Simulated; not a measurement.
# C2H6BF: molecular dynamics, part 2 of 2

Purpose: to follow the molecule's vibrations and see whether its bonds hold. The start is relaxed first. Runs: 150 steps of 0.25 fs under a Nosé-Hoover thermostat at 400 K; 150 steps of 0.5 fs at constant energy, with velocities drawn for 700 K. SMILES of the start: CB(C)F.

RKS B3LYP-D4/def2-SVP. Earlier steps stand in the parts before.

## (9) What the atoms did

The trajectory, every 6 steps (energies from step 0):

```csv
time (fs),T (K),potential energy change (meV/atom),total energy change (meV/atom)
0.0,700,0.0,0.00
3.0,328,38.9,0.48
6.0,286,43.0,0.23
9.0,299,41.9,0.43
12.0,501,20.8,0.19
15.0,305,41.2,0.30
18.0,192,52.9,0.39
21.0,458,25.2,0.14
24.0,401,31.4,0.41
27.0,348,36.6,0.21
30.0,122,60.3,0.53
33.0,430,28.1,0.11
36.0,403,31.1,0.34
39.0,387,32.6,0.23
42.0,282,43.6,0.39
45.0,411,30.2,0.36
48.0,520,18.8,0.21
51.0,334,38.2,0.37
54.0,353,36.0,0.16
57.0,275,44.4,0.43
60.0,420,29.1,0.18
63.0,217,50.4,0.45
66.0,306,41.0,0.20
69.0,324,39.2,0.32
72.0,420,29.2,0.26
75.0,366,34.9,0.29
```

time (fs), T (K) and a bar:
```
      0.0        700 ##############################
      3.5        309 #########
      6.5        255 ######
     10.0        466 ##################
     13.0        378 #############
     16.5        291 ########
     19.5        216 ####
     23.0        496 ###################
     26.0        362 ############
     29.5        134 
     32.5        401 ##############
     36.0        403 ##############
     39.0        387 #############
     42.5        334 ###########
     45.5        408 ###############
     49.0        513 ####################
     52.0        272 #######
     55.5        313 #########
     58.5        384 #############
     62.0        264 #######
     65.0        309 #########
     68.5        276 ########
     71.5        444 ################
     75.0        366 ############
```

## (10) Positions and forces

Extended XYZ, with forces in eV/Å:

```xyz
10
time_fs=9.5 T=382 dE=0.3314
B    -0.001    0.037    0.052    2.543    0.531   -0.683
C     0.005    0.010    1.584    0.501    0.290    0.210
H    -0.843   -0.536    1.891   -1.656   -0.582    0.951
H     0.855   -0.571    1.904    0.828   -0.542    0.194
H     0.118    0.940    2.154   -0.330    0.336   -0.227
C     1.364    0.000   -0.784   -0.928    1.682   -0.097
H     1.505   -1.027   -1.078    0.321   -0.897   -0.377
H     1.189    0.617   -1.736    0.627   -0.687    1.059
H     2.239    0.331   -0.172   -0.333   -0.077   -0.588
F    -1.086    0.042   -0.668   -1.573   -0.056   -0.442
10
time_fs=19.0 T=177 dE=0.5465
B     0.075    0.084    0.041   -3.914   -0.393    0.439
C     0.019   -0.009    1.629    0.292    1.736   -1.771
H    -0.820   -0.493    2.030   -1.661   -1.258    0.486
H     0.917   -0.549    1.822    1.076   -0.415    1.032
H    -0.022    0.982    2.124    0.583   -0.041   -0.154
C     1.322   -0.013   -0.757    3.290    2.928   -2.082
H     1.447   -0.982   -1.174    0.007   -1.523   -0.503
H     1.380    0.686   -1.693   -0.522   -1.001    1.314
H     2.287    0.230   -0.237   -0.678   -0.302    0.034
F    -1.118    0.028   -0.703    1.526    0.270    1.204
10
time_fs=28.0 T=278 dE=0.4390
B    -0.026    0.094    0.036    3.467   -1.166    0.628
C     0.020   -0.027    1.640   -0.133    1.112   -0.298
H    -0.842   -0.563    2.061   -0.216    0.342    0.210
H     0.931   -0.415    2.130    0.070   -0.433   -0.695
H     0.098    1.038    2.018   -0.713   -0.512   -0.140
C     1.397    0.004   -0.802   -1.718    1.249    0.218
H     1.324   -1.011   -1.211    0.173   -0.283   -0.293
H     1.345    0.739   -1.690    0.604   -0.930    1.148
H     2.288    0.044   -0.133   -0.296    0.341   -0.661
F    -1.106    0.025   -0.694   -1.238    0.279   -0.117
10
time_fs=37.5 T=454 dE=0.2568
B     0.044    0.026    0.054   -0.585    0.271   -1.143
C     0.002   -0.011    1.624   -0.762   -0.097    0.904
H    -0.930   -0.446    2.125    1.015    0.071   -0.821
H     0.936   -0.477    2.064   -0.846    0.681   -0.213
H    -0.114    1.073    1.929    0.622   -0.568   -0.123
C     1.379    0.025   -0.810    0.338   -0.650   -0.255
H     1.312   -0.988   -1.316    0.227    0.619    0.238
H     1.585    0.750   -1.634   -0.769   -0.162    0.309
H     2.317    0.034   -0.229   -0.191   -0.188    0.198
F    -1.121    0.035   -0.677    0.953    0.022    0.905
10
time_fs=47.0 T=473 dE=0.2373
B     0.089   -0.029    0.025   -2.005    0.580    0.271
C    -0.043    0.019    1.591    0.516   -1.338    0.754
H    -0.989   -0.531    1.986    1.469    1.046   -0.472
H     0.915   -0.409    2.056   -1.242    0.356   -0.245
H    -0.032    1.098    1.870   -0.308   -0.293    0.054
C     1.373    0.019   -0.808    0.475   -2.060   -0.774
H     1.434   -0.917   -1.464   -0.224    0.839    0.584
H     1.389    0.836   -1.509    0.050    0.791   -0.484
H     2.272   -0.019   -0.203    0.518    0.278    0.255
F    -1.109    0.045   -0.630    0.752   -0.200    0.058
10
time_fs=56.0 T=283 dE=0.4349
B     0.040   -0.042    0.018    3.259   -0.461    0.608
C    -0.043    0.030    1.548   -0.695   -1.518    1.935
H    -1.009   -0.476    1.893    0.873    0.690   -0.260
H     0.766   -0.379    2.201   -0.133    0.031   -0.679
H    -0.101    1.071    1.844   -0.280    0.831    0.144
C     1.407   -0.011   -0.832   -1.773   -2.342    0.616
H     1.478   -0.828   -1.612    0.098    0.757    0.666
H     1.215    0.903   -1.299    0.190    2.084   -1.542
H     2.260    0.073   -0.186    0.848   -0.146    0.266
F    -1.082    0.048   -0.590   -2.387    0.074   -1.754
10
time_fs=65.5 T=317 dE=0.3977
B     0.131   -0.068    0.037   -3.004    0.299   -0.350
C    -0.053    0.035    1.584   -0.141   -0.941   -0.762
H    -1.044   -0.342    1.853   -0.054   -0.717    0.124
H     0.754   -0.409    2.160    0.186    0.157    0.540
H    -0.241    1.072    1.779    0.535    1.349    0.405
C     1.382   -0.022   -0.833    1.370    0.373   -1.166
H     1.571   -0.664   -1.720   -0.597   -0.200    0.437
H     1.346    0.974   -1.308   -0.318    0.331   -0.116
H     2.336    0.045   -0.312    0.279   -0.327    0.575
F    -1.118    0.050   -0.602    1.743   -0.324    0.314
10
time_fs=75.0 T=366 dE=0.3485
B     0.070   -0.070    0.029    1.035    0.778    0.407
C    -0.074    0.035    1.619    1.315    0.226   -1.759
H    -0.957   -0.473    1.899   -1.637   -0.142    0.752
H     0.719   -0.287    2.261    1.070   -0.812    0.287
H    -0.029    1.112    1.804   -0.836    0.510    0.097
C     1.422    0.012   -0.863   -1.315    0.660    0.176
H     1.327   -0.716   -1.688    0.164    0.103   -0.070
H     1.398    1.068   -1.348    0.373   -1.432    0.712
H     2.340   -0.204   -0.279   -0.181    0.373   -0.318
F    -1.099    0.039   -0.611    0.013   -0.265   -0.283
```

Reading of run 2. The temperature starts at 700 K and averages 354 K in the second half, where it ranges from 217 to 525 K. About half is expected from a start at a minimum: kinetic energy passes into potential energy until both shares match. The total energy strays from its start by at most 0.53 meV/atom, 1.4 % of the mean kinetic energy, so a step of 0.5 fs is short enough over this time. No bond forms or breaks.

## (11) Results

The summary covers parts 1 to 2.

| quantity | value |
| --- | --- |
| relaxation of the start | 8 moves, 0.078 eV lower |
| run 1: length | 150 steps of 0.25 fs |
| run 1: temperature, first and last step | 400 and 289 K |
| run 1: temperature, second half | mean 212 K, from 73 to 301 K |
| run 1: potential energy, second half | +20 meV/atom from this run's first step |
| run 1: largest change of the conserved energy | 0.10 meV/atom |
| run 1: bonds formed or broken | 0 |
| run 2: length | 150 steps of 0.5 fs |
| run 2: temperature, first and last step | 700 and 366 K |
| run 2: temperature, second half | mean 354 K, from 217 to 525 K |
| run 2: potential energy, second half | +36 meV/atom from this run's first step |
| run 2: largest change of the total energy | 0.53 meV/atom |
| run 2: bonds formed or broken | 0 |

In words: Mean temperatures of the second halves: 212 K, 354 K. No bond formed or broke in any run. A run of 75 fs with 10 atoms shows the motion but fixes no equilibrium value. The nuclei move classically, without zero-point motion, which matters most for hydrogen.

Wall time of the runs with 10 atoms in the input: B3LYP-D4/def2-SVP relaxation, 18 s; B3LYP-D4/def2-SVP dynamics (2 runs), 2.6 min each. They ran on 2 threads of Intel Xeon Platinum 8581C (Emerald Rapids). Launch command: `dft run input.yaml --threads 2 --pin off --max-ram 3072MiB --backend cpu --events-out ev --progress --plain --runs-dir out`. Each time covers all that its run computed. The hosts were shared, so the times are rough. The program was a development build.
